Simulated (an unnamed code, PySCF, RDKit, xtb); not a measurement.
# Which structure has the formula LiBCN?

Only the formula LiBCN is given (odd number of electrons). Aim: find the structure of lowest free energy at 298.15 K, then its properties.

The funnel: GFN2-xTB relaxations, single points with a density functional, relaxations at PBE0-D4/def2-TZVP, harmonic vibrations, and a last energy at a higher level. All values are calculated.

6 further runs of the same task are left out: 6 set aside as unsound or not needed.

### 1 Candidates

A program enumerates the bonding patterns with one Lewis structure each (two rings at most, one unusual centre or charged pair), with their diastereomers. O–O, O–halogen and N–halogen bonds and N–N–N chains are not drawn. That gives 15 candidates.

c027 [Li][C+]=[B-]=[N]; c150 [Li][C]([B])=[N]; c156 [Li][C-]=[N+]=[B]; c185 [Li][N]=C=[B]; c223 [Li][N][B-]#[C+]; c228 [Li][B][N+]#[C-]; c314 [Li][B]1[C]=N1; c411 [Li][N]1B=[C]1; c545 [Li][B]C#N; c618 [Li-]1[C+]=B[N]1; c652 [Li][C]1=N[B]1; c690 [Li-]1[B]2[N][C+]12; c724 [N]=[C]1[Li-][B+]1; c901 [Li-]1[B+]N=[C]1; c993 [Li-]1[B]2[C]=[N+]12.

Candidates are built by distance geometry, with a force field where one applies, in up to four conformers (letters a to d). 6 starts with atoms placed at random are added, to find patterns that the rules miss.

### 2 Cheap relaxation of all starts

All 36 starts are relaxed the same way. One of them, c806 (atoms placed at random), in full:

Input file start.xyz:

```xyz
4
c806
C      1.321480     0.487990    -1.314990
B     -0.800360     0.953910    -0.917420
Li    -0.875850    -0.545380     0.386780
N      1.144610    -0.372120     0.237650
```

Launch:

```
xtb start.xyz --gfn 2 --opt --uhf 1
```

Log (excerpt; [...] marks lines left out):

```text
* xtb version 6.7.1
[...]
          :  # basis functions                  16          :
[...]
          :  # electrons                        13          :
[...]
          :  Hamiltonian                  GFN2-xTB          :
[...]
          :  net charge                          0          :
          :  unpaired electrons                  1          :
[...]
   *** convergence criteria satisfied after 24 iterations ***
[...]
   *** GEOMETRY OPTIMIZATION CONVERGED AFTER 16 ITERATIONS ***
[...]
   *** convergence criteria satisfied after 3 iterations ***
[...]
         ::                     SUMMARY                     ::
         :::::::::::::::::::::::::::::::::::::::::::::::::::::
         :: total energy              -6.382477032762 Eh    ::
         :: gradient norm              0.000381650728 Eh/a0 ::
         :: HOMO-LUMO gap              2.562215179011 eV    ::
         ::.................................................::
         :: SCC energy                -6.466115015014 Eh    ::
         :: -> isotropic ES            0.024659063778 Eh    ::
         :: -> anisotropic ES          0.002900936950 Eh    ::
         :: -> anisotropic XC         -0.005109096228 Eh    ::
         :: -> dispersion             -0.001294759624 Eh    ::
         :: repulsion energy           0.083637982252 Eh    ::
         :: add. restraining           0.000000000000 Eh    ::
         :: total charge              -0.000000000000 e     ::
         :::::::::::::::::::::::::::::::::::::::::::::::::::::
[...]
         7        1.0000           -0.2992735              -8.1436 (HOMO)
         8                         -0.2051139              -5.5814 (LUMO)
[...]
     #   Z          covCN         q      C6AA      α(0)
     1   6          1.868    -0.113    34.274     9.456
     2   5          2.569     0.129    20.312     7.700
     3   3          1.591     0.267    39.455    18.998
     4   7          2.452    -0.283    27.400     7.773
[...]
     #   Z sym  total        # sym  WBO       # sym  WBO       # sym  WBO
 ---------------------------------------------------------------------------
     1   6      2.973 --     4      1.996     2      0.881
     2   5      2.561 --     4      0.939     1      0.881     3      0.742
     3   3      1.165 --     2      0.742     4      0.327
     4   7      3.261 --     1      1.996     2      0.939     3      0.327
 ---------------------------------------------------------------------------
[...]
molecular dipole:
                 x           y           z       tot (Debye)
 q only:       -1.227      -0.151       0.424
   full:       -0.978      -1.269       1.593       5.743
molecular quadrupole (traceless):
[...]
          | TOTAL ENERGY               -6.382477032762 Eh   |
          | GRADIENT NORM               0.000381650728 Eh/α |
          | HOMO-LUMO GAP               2.562215179011 eV   |
           -------------------------------------------------
[...]
```

### 3 What the search left

36 of the 36 relaxations converged; 28 ended on a minimum already found. 8 distinct structures remain:

| label | start | SMILES after | spin | energy (kcal/mol) | note |
| --- | --- | --- | --- | --- | --- |
| c150b | drawn | [Li][B]C#N | doublet | 0.0 | bonds changed |
| c901a | drawn | [Li][B][N+]#[C-] | doublet | 0.2 | bonds changed |
| c298 | random and drawn | [Li]1[B]2[N][C]12 ‡ | doublet | 5.3 |  |
| c652a | drawn | [Li]1[C]2[B][N]12 ‡ | doublet | 6.0 | bonds changed |
| c355 | random and drawn | [Li]1[B]2[C][N]12 ‡ | doublet | 9.1 |  |
| c185a | drawn | [Li][N]=C=[B] | doublet | 21.0 |  |
| c652b | drawn and random | [Li]1[C][B][N]1 ‡ | doublet | 32.1 | bonds changed |
| c223a | drawn | [Li][N][B][C] ‡ | doublet | 35.8 |  |

‡ marks the bonded skeleton alone, with all bonds drawn single: no Lewis structure was assigned that passes a check against the bond lengths.

GFN2-xTB has no spin polarisation, so it can't rank spin states and is rough for open shells.

### 4 Screening with a density functional

A choice of the minima (the low ones first, few conformers of a pattern, up to a cap) and the lowest that fell apart get a single point at r2SCAN-D4/def2-SVP on the tight-binding geometry, and one at HF/STO-3G for comparison. The first, c150b:

Input file input.yaml:

```yaml
crystal:
  periodic: [false, false, false]
  atoms:
    - {symbol: C, position_ang: [-1.507590, 0.357070, -2.416072]}
    - {symbol: B, position_ang: [-2.614757, 0.738119, -1.565146]}
    - {symbol: Li, position_ang: [-4.142466, 1.266665, -0.397228]}
    - {symbol: "N", position_ang: [-0.609583, 0.046875, -3.107783]}
basis:
  gaussian:
    orbitals: def2-SVP
hamiltonian:
  xc: {name: r2SCAN}
  dispersion: d4
magnetization:
  spin_polarized: true
  initial_magnetization: 1
scf:
  lower_state_search: off
```

Launch:

```
dft run input.yaml --threads 2 --pin off --max-ram 4350MiB --events-out events.jsonl --progress --plain --runs-dir runs
```

Log (excerpt; [...] marks lines left out):

```text
Warning: RAYON_NUM_THREADS=2 ignored (pool sized by the plan → 2); use --threads N
Functional definition: r2SCAN
  name "r2SCAN"
[...]
620 factors; their error is unknown
[...]
mean field -3399.91605928 eV, -124.9446106328 hartree, gradient 2.5e-6 eV, S^2 0.761254; 0 other end points of the search recorded, 0 dependent functions left out
reference -3399.91608157 eV, -124.9446114519 hartree; 11, 10 occupied and 40, 41 virtual orbitals, 620 factors
Total energy: -3399.93014885 eV, -124.9451284147 hartree
Checks for a lower state left out: stability, starts, cluster_reference, orbital_swaps, neighbouring_geometries, increment
```

It took 6 s on 2 threads of Arm Neoverse V1, shared host.

Relative energies in kcal/mol, each column from its lowest structure that stays in one piece:

| label | SMILES | spin | GFN2-xTB | HF/STO-3G | r2SCAN-D4/def2-SVP |
| --- | --- | --- | --- | --- | --- |
| c901a | [Li][B][N+]#[C-] | doublet | 0.2 | 3.0 | 0.0 |
| c150b | [Li][B]C#N | doublet | 0.0 | 0.4 | 0.2 |
| c298 | [Li]1[B]2[N][C]12 ‡ | doublet | 5.3 | 14.0 | 3.1 |
| c652a | [Li]1[C]2[B][N]12 ‡ | doublet | 6.0 | 0.0 | 3.5 |
| c355 | [Li]1[B]2[C][N]12 ‡ | doublet | 9.1 | 21.1 | 11.1 |
| c185a | [Li][N]=C=[B] | doublet | 21.0 | 37.4 | 17.5 |

‡ marks the bonded skeleton alone, with all bonds drawn single: no Lewis structure was assigned that passes a check against the bond lengths.

### 5 Patterns that tight binding lost

Some ordinary bonding patterns rearranged or fell apart under GFN2-xTB. Their starts are relaxed at r2SCAN-D4/def2-SVP instead (label ending in r). The first, c314ar:

Input file input.yaml:

```yaml
crystal:
  periodic: [false, false, false]
  atoms:
    - symbol: C
      position_ang: [-0.880856, 0.608579, -1.716426]
    - symbol: B
      position_ang: [-2.345548, 0.593904, -1.797145]
    - symbol: Li
      position_ang: [-4.245761, 1.138192, -1.093593]
    - symbol: N
      position_ang: [-1.486505, -0.085211, -2.685232]
basis:
  gaussian:
    orbitals: def2-SVP
magnetization:
  spin_polarized: true
  initial_magnetization: 1
hamiltonian:
  xc: r2scan
  dispersion: d4
relax:
  f_tol: 0.01
```

Launch:

```
dft run input.yaml --threads 2 --pin off --max-ram 4350MiB --events-out events.jsonl --progress --plain --runs-dir runs
```

Log (excerpt; [...] marks lines left out):

```text
Warning: RAYON_NUM_THREADS=2 ignored (pool sized by the plan → 2); use --threads N
[...]
Functional definition: r2SCAN
  name "r2SCAN"
[...]
620 factors; their error is unknown
[...]
mean field -3399.19840665 eV, -124.9182373848 hartree, gradient 5.0e-5 eV, S^2 0.757126; 0 other end points of the search recorded, 0 dependent functions left out
[...]
reference -3399.19842980 eV, -124.9182382357 hartree; 11, 10 occupied and 40, 41 virtual orbitals, 620 factors
relax step   1: F+E_penalty+E_count = -3399.21139269 eV  Δ(F+E_penalty+E_count) = +0.000e0 eV  max|allowed force component| = 4.116e0 eV/Å  Δτ_max = 0.0000 Å  (34 SCF iters, accepted)
[...]
relax step   6: F+E_penalty+E_count = -3399.65720513 eV  Δ(F+E_penalty+E_count) = -1.342e-3 eV  max|allowed force component| = 1.982e-2 eV/Å  Δτ_max = 0.0285 Å  (38 SCF iters, accepted)
[...]
relax step   7: F+E_penalty+E_count = -3399.65747011 eV  Δ(F+E_penalty+E_count) = -2.650e-4 eV  max|allowed force component| = 8.370e-3 eV/Å  Δτ_max = 0.0170 Å  (38 SCF iters, accepted)
620 factors; their error is unknown
[...]
mean field -3399.64451735 eV, -124.9346316507 hartree, gradient 2.2e-5 eV, S^2 0.757724; 1 other end points of the search recorded, 0 dependent functions left out
[...]
reference -3399.64454314 eV, -124.9346325984 hartree; 11, 10 occupied and 40, 41 virtual orbitals, 620 factors
Total energy: -3399.65749590 eV, -124.9351086037 hartree
Atom 0 at    -0.821127     0.591395    -1.743241 Å, force     0.003669    -0.000069     0.000019 eV/Å
Atom 1 at    -2.444494     0.543379    -1.857201 Å, force    -0.008371     0.000041    -0.000216 eV/Å
Atom 2 at    -4.300736     1.183504    -1.037007 Å, force     0.003081    -0.000429    -0.000486 eV/Å
Atom 3 at    -1.392313    -0.062815    -2.654947 Å, force     0.001620     0.000457     0.000683 eV/Å
Dipole moment:    -1.576984     0.448267     0.566123 e Å
```

It took 15 s on 2 threads of Arm Neoverse V1, shared host.

Energies at r2SCAN-D4/def2-SVP after that relaxation, from the lowest structure of the screen (which was not relaxed at this level):

| label | SMILES | spin | energy (kcal/mol) |
| --- | --- | --- | --- |
| c314ar | [Li][B]1[C]=N1 | doublet | 6.5 |

### 6 Refinement at PBE0-D4/def2-TZVP

6 candidates are relaxed at PBE0-D4/def2-TZVP (chosen among the lowest in one piece). The first, c901a:

Input file input.yaml:

```yaml
crystal:
  periodic: [false, false, false]
  atoms:
    - symbol: C
      position_ang: [-0.851501, -0.474548, -2.933780]
    - symbol: B
      position_ang: [-2.583216, 0.792555, -1.570934]
    - symbol: Li
      position_ang: [-3.938405, 1.782009, -0.508011]
    - symbol: "N"
      position_ang: [-1.679501, 0.133459, -2.282440]
basis:
  gaussian: {orbitals: def2-TZVP}
total_charge: 0
magnetization: {spin_polarized: true, initial_magnetization: 1}
hamiltonian: {xc: pbe0, dispersion: d4}
relax: {f_tol: 0.003}
```

Launch:

```
dft run input.yaml --threads 2 --pin off --max-ram 4350MiB --events-out events.jsonl --progress --plain --runs-dir runs
```

Log (excerpt; [...] marks lines left out):

```text
Warning: RAYON_NUM_THREADS=2 ignored (pool sized by the plan → 2); use --threads N
[...]
Functional definition: PBE0
  name "PBE0"
[...]
633 factors; their error is unknown
[...]
mean field -3401.18801885 eV, -124.9913542848 hartree, gradient 9.1e-10 eV, S^2 0.764704; 2 other end points of the search recorded, 0 dependent functions left out
[...]
reference -3401.18805213 eV, -124.9913555078 hartree; 11, 10 occupied and 96, 97 virtual orbitals, 633 factors
relax step   1: F+E_penalty+E_count = -3401.24457506 eV  Δ(F+E_penalty+E_count) = +0.000e0 eV  max|allowed force component| = 1.756e0 eV/Å  Δτ_max = 0.0000 Å  (852 SCF iters, accepted)
[...]
relax step   6: F+E_penalty+E_count = -3401.30705952 eV  Δ(F+E_penalty+E_count) = -2.996e-6 eV  max|allowed force component| = 3.563e-3 eV/Å  Δτ_max = 0.0004 Å  (212 SCF iters, accepted)
[...]
relax step   7: F+E_penalty+E_count = -3401.30706080 eV  Δ(F+E_penalty+E_count) = -1.282e-6 eV  max|allowed force component| = 1.426e-4 eV/Å  Δτ_max = 0.0007 Å  (271 SCF iters, accepted)
633 factors; their error is unknown
[...]
mean field -3401.25100918 eV, -124.9936691365 hartree, gradient 8.1e-11 eV, S^2 0.763103; 5 other end points of the search recorded, 0 dependent functions left out
[...]
reference -3401.25104227 eV, -124.9936703525 hartree; 11, 10 occupied and 96, 97 virtual orbitals, 633 factors
Total energy: -3401.30709389 eV, -124.9957302117 hartree
Atom 0 at    -0.833699    -0.486333    -2.947206 Å, force    -0.000053     0.000120    -0.000012 eV/Å
Atom 1 at    -2.583360     0.792479    -1.572022 Å, force    -0.000049     0.000011    -0.000115 eV/Å
Atom 2 at    -3.985792     1.817115    -0.470112 Å, force     0.000036     0.000012     0.000014 eV/Å
Atom 3 at    -1.649773     0.110214    -2.305825 Å, force     0.000065    -0.000143     0.000112 eV/Å
Dipole moment:    -1.262360     0.922423     0.991968 e Å
```

Wall time 3.8 min (2 threads of Arm Neoverse V1, shared host).

Energy change by step (eV): 0.0000, -0.0516, -0.0623, -0.0625, -0.0625, -0.0625, -0.0625.

After the run. Bond lengths: B2–Li3 2.057 Å, C1–N4 1.197 Å, B2–N4 1.370 Å. Angles: Li3–B2–N4 180.0°, C1–N4–B2 180.0°.

### 7 After refinement

| label | spin | r2SCAN-D4/def2-SVP (kcal/mol) | PBE0-D4/def2-TZVP, relaxed (kcal/mol) | time |
| --- | --- | --- | --- | --- |
| c150b | doublet | 0.2 | 0.0 | 3.7 min |
| c901a | doublet | 0.0 | 1.1 | 3.8 min |
| c298 | doublet | 3.1 | 4.2 | 18 s |
| c652a | doublet | 3.5 | 7.5 | 12 s |
| c314ar | doublet | 6.5 | 7.9 | 13 s |
| c355 | doublet | 11.1 | 12.4 | 17 s |

c150b: Bond lengths: C1–B2 1.486 Å, B2–Li3 2.074 Å, C1–N4 1.169 Å. Angles: C1–B2–Li3 180.0°, B2–C1–N4 180.0°.

c901a: Bond lengths: B2–Li3 2.057 Å, C1–N4 1.197 Å, B2–N4 1.370 Å. Angles: Li3–B2–N4 180.0°, C1–N4–B2 180.0°.

c298: Bond lengths: C1–B2 1.649 Å, C1–Li3 2.023 Å, B2–Li3 2.123 Å, C1–N4 1.258 Å, B2–N4 1.437 Å. Angles: C1–B2–Li3 63.4°, C1–B2–N4 47.5°, Li3–B2–N4 110.9°, B2–C1–Li3 69.8°, B2–C1–N4 57.4°, Li3–C1–N4 127.2°, C1–Li3–B2 46.8°, C1–N4–B2 75.1°.

c652a: Bond lengths: C1–B2 1.489 Å, C1–Li3 1.908 Å, C1–N4 1.374 Å, B2–N4 1.386 Å, Li3–N4 1.837 Å. Angles: C1–B2–N4 57.0°, B2–C1–Li3 123.5°, B2–C1–N4 57.7°, Li3–C1–N4 65.8°, C1–Li3–N4 43.0°, C1–N4–B2 65.3°, C1–N4–Li3 71.2°, B2–N4–Li3 136.5°.

### 8 Harmonic analysis of the finalists

The lowest few in one piece go on as finalists (c314ar, c355 drop out). Harmonic vibrations at PBE0-D4/def2-TZVP test each finalist and give the zero-point energy and the thermal terms. The first, c150b:

Input file input.yaml:

```yaml
crystal:
  periodic: [false, false, false]
  atoms:
    - {symbol: C, position_ang: [0.000000, 0.000000, -0.969236]}
    - {symbol: B, position_ang: [0.000000, 0.000000, 0.516784]}
    - {symbol: Li, position_ang: [0.000000, 0.000000, 2.590335]}
    - {symbol: "N", position_ang: [0.000000, 0.000000, -2.137884]}
basis:
  gaussian:
    orbitals: def2-TZVP
phonons: {}
hamiltonian:
  xc: {name: PBE0}
  dispersion: d4
magnetization:
  spin_polarized: true
  initial_magnetization: 1
scf:
  lower_state_search: "off"
```

Launch:

```
dft run input.yaml --threads 2 --pin off --max-ram 4350MiB --events-out events.jsonl --progress --plain --runs-dir runs
```

Log (excerpt; [...] marks lines left out):

```text
Warning: RAYON_NUM_THREADS=2 ignored (pool sized by the plan → 2); use --threads N
Functional definition: PBE0
  name "PBE0"
[...]
633 factors; their error is unknown
[...]
mean field -3401.30367441 eV, -124.9956045481 hartree, gradient 3.2e-6 eV, S^2 0.760657; 0 other end points of the search recorded, 0 dependent functions left out
[...]
reference -3401.30370607 eV, -124.9956057115 hartree; 11, 10 occupied and 96, 97 virtual orbitals, 633 factors
[...]
633 factors; their error is unknown
[...]
mean field -3401.30366219 eV, -124.9956040989 hartree, gradient 1.9e-6 eV, S^2 0.760657; 0 other end points of the search recorded, 0 dependent functions left out
[...]
reference -3401.30369384 eV, -124.9956052623 hartree; 11, 10 occupied and 96, 97 virtual orbitals, 633 factors
[...]
633 factors; their error is unknown
[...]
633 factors; their error is unknown
mean field -3401.30335260 eV, -124.9955927220 hartree, gradient 2.7e-6 eV, S^2 0.760802; 0 other end points of the search recorded, 0 dependent functions left out
[...]
reference -3401.30338426 eV, -124.9955938855 hartree; 11, 10 occupied and 96, 97 virtual orbitals, 633 factors
Total energy: -3401.35615684 eV, -124.9975332420 hartree
Atom 0 at     0.000000     0.000000    -0.969236 Å, force     0.000000    -0.000000    -0.000659 eV/Å
Atom 1 at     0.000000     0.000000     0.516784 Å, force    -0.000000     0.000000    -0.000655 eV/Å
Atom 2 at     0.000000     0.000000     2.590335 Å, force     0.000000    -0.000000     0.000138 eV/Å
Atom 3 at     0.000000     0.000000    -2.137884 Å, force     0.000000    -0.000000     0.001175 eV/Å
Dipole moment:     0.000000    -0.000000     1.946817 e Å
Vibrations: 110.83 142.58 396.61 427.11 511.50 1042.48 2133.89 cm⁻¹, zero-point energy 0.295392 eV
Checks for a lower state left out: stability, starts, cluster_reference, orbital_swaps, neighbouring_geometries, increment
```

It took 27 s on 2 threads of Arm Neoverse V1, shared host.

### 9 Thermal terms of the finalists

At 298.15 K and 1 atm, ideal gas, rigid rotor and harmonic oscillator:

| label | SMILES | spin | point group | lowest mode (cm⁻¹) | zero-point (kcal/mol) | G − E (kcal/mol) |
| --- | --- | --- | --- | --- | --- | --- |
| c150b | [Li][B]C#N | doublet | C∞v | 111 | 6.8 | -8.7 |
| c901a | [Li][B][N+]#[C-] | doublet | C∞v | 118 | 6.5 | -9.0 |
| c298 | [Li]1[B]2[N][C]12 ‡ | doublet | Cs | 270 | 6.5 | -9.6 |
| c652a | [Li]1[C]2[B][N]12 ‡ | doublet | Cs | 260 | 7.2 | -8.7 |

‡ marks the bonded skeleton alone, with all bonds drawn single: no Lewis structure was assigned that passes a check against the bond lengths.

### 10 The final energy

Single points at CCSD(T)/def2-TZVPP on the refined geometries decide the order.

c150b, CCSD(T)/def2-TZVPP:

Input file input.yaml:

```yaml
crystal:
  periodic: [false, false, false]
  atoms:
    - symbol: C
      position_ang: [0.000000, 0.000000, -0.969236]
    - symbol: B
      position_ang: [0.000000, 0.000000, 0.516784]
    - symbol: Li
      position_ang: [0.000000, 0.000000, 2.590335]
    - symbol: "N"
      position_ang: [0.000000, 0.000000, -2.137884]
basis:
  gaussian: {orbitals: def2-TZVPP}
magnetization: {spin_polarized: true, initial_magnetization: 1}
correlation: {method: ccsd_t, frozen_orbitals: {"N": 1, Li: 0, B: 1, C: 1}}
scf: {omitted_lower_state_checks: [cluster_reference]}
```

Launch:

```
dft run input.yaml --threads 2 --pin off --max-ram 4350MiB --events-out events.jsonl --progress --plain --runs-dir runs
```

Log (excerpt; [...] marks lines left out):

```text
Warning: RAYON_NUM_THREADS=2 ignored (pool sized by the plan → 2); use --threads N
Functional definition: HF
  name "HF"
[...]
737 factors; integrals over basis functions are off by at most 1.3e-3 eV
[...]
mean field -3385.50358090 eV, -124.4149618214 hartree, gradient 4.3e-6 eV, S^2 0.908790; 9 other end points of the search recorded, 0 dependent functions left out
3 core orbitals not correlated: weight in the atoms' cores, before any rotation towards them, 1.000 or more for the frozen orbitals, at most 0.000 for the correlated occupied ones
reference -3385.50358090 eV, -124.4149618214 hartree; 8, 7 occupied and 101, 102 virtual orbitals, 737 factors
second order -11.49516607 eV of doubles, -0.00000000 eV of singles
cycle   1  -11.65738934 eV  change   -1.6e-1 eV  update   1.1e-1
[...]
cycle  14  -12.35116281 eV  change   -8.6e-6 eV  update   4.9e-6
perturbative correction -0.61957128 eV, -0.0227688244 hartree
Total energy: -3398.47431499 eV, -124.8916275073 hartree
Checks for a lower state left out: cluster_reference
```

It took 9.3 s on 2 threads of Arm Neoverse V1, shared host; peak memory 0.69 GiB.

### 11 c901a at CCSD(T)/def2-TZVPP

Input file input.yaml:

```yaml
basis:
  gaussian: {orbitals: def2-TZVPP}
crystal:
  periodic: [false, false, false]
  atoms:
    - {symbol: C, position_ang: [0.000000, 0.000000, -2.096857]}
    - {symbol: B, position_ang: [0.000000, 0.000000, 0.469815]}
    - {symbol: Li, position_ang: [0.000000, 0.000000, 2.526730]}
    - {symbol: "N", position_ang: [0.000000, 0.000000, -0.899688]}
magnetization: {spin_polarized: true, initial_magnetization: 1}
correlation: {method: ccsd_t, frozen_orbitals: {"N": 1, Li: 0, B: 1, C: 1}}
scf: {omitted_lower_state_checks: [cluster_reference]}
```

Launch:

```
dft run input.yaml --threads 2 --pin off --max-ram 4350MiB --events-out events.jsonl --progress --plain --runs-dir runs
```

Log (excerpt; [...] marks lines left out):

```text
Warning: RAYON_NUM_THREADS=2 ignored (pool sized by the plan → 2); use --threads N
Functional definition: HF
  name "HF"
[...]
737 factors; integrals over basis functions are off by at most 1.4e-3 eV
[...]
mean field -3385.57051680 eV, -124.4174216704 hartree, gradient 7.0e-6 eV, S^2 0.831066; 11 other end points of the search recorded, 0 dependent functions left out
3 core orbitals not correlated: weight in the atoms' cores, before any rotation towards them, 1.000 or more for the frozen orbitals, at most 0.000 for the correlated occupied ones
reference -3385.57051680 eV, -124.4174216704 hartree; 8, 7 occupied and 101, 102 virtual orbitals, 737 factors
second order -11.39359325 eV of doubles, -0.00000000 eV of singles
cycle   1  -11.61168651 eV  change   -2.2e-1 eV  update   1.0e-1
[...]
cycle  12  -12.16669441 eV  change    2.8e-6 eV  update   1.5e-5
perturbative correction -0.61020355 eV, -0.0224245668 hartree
Total energy: -3398.34741477 eV, -124.8869640100 hartree
Checks for a lower state left out: cluster_reference
```

It took 9.6 s on 2 threads of Arm Neoverse V1, shared host; peak memory 0.69 GiB.

(Part 1 of 2 ends here.)
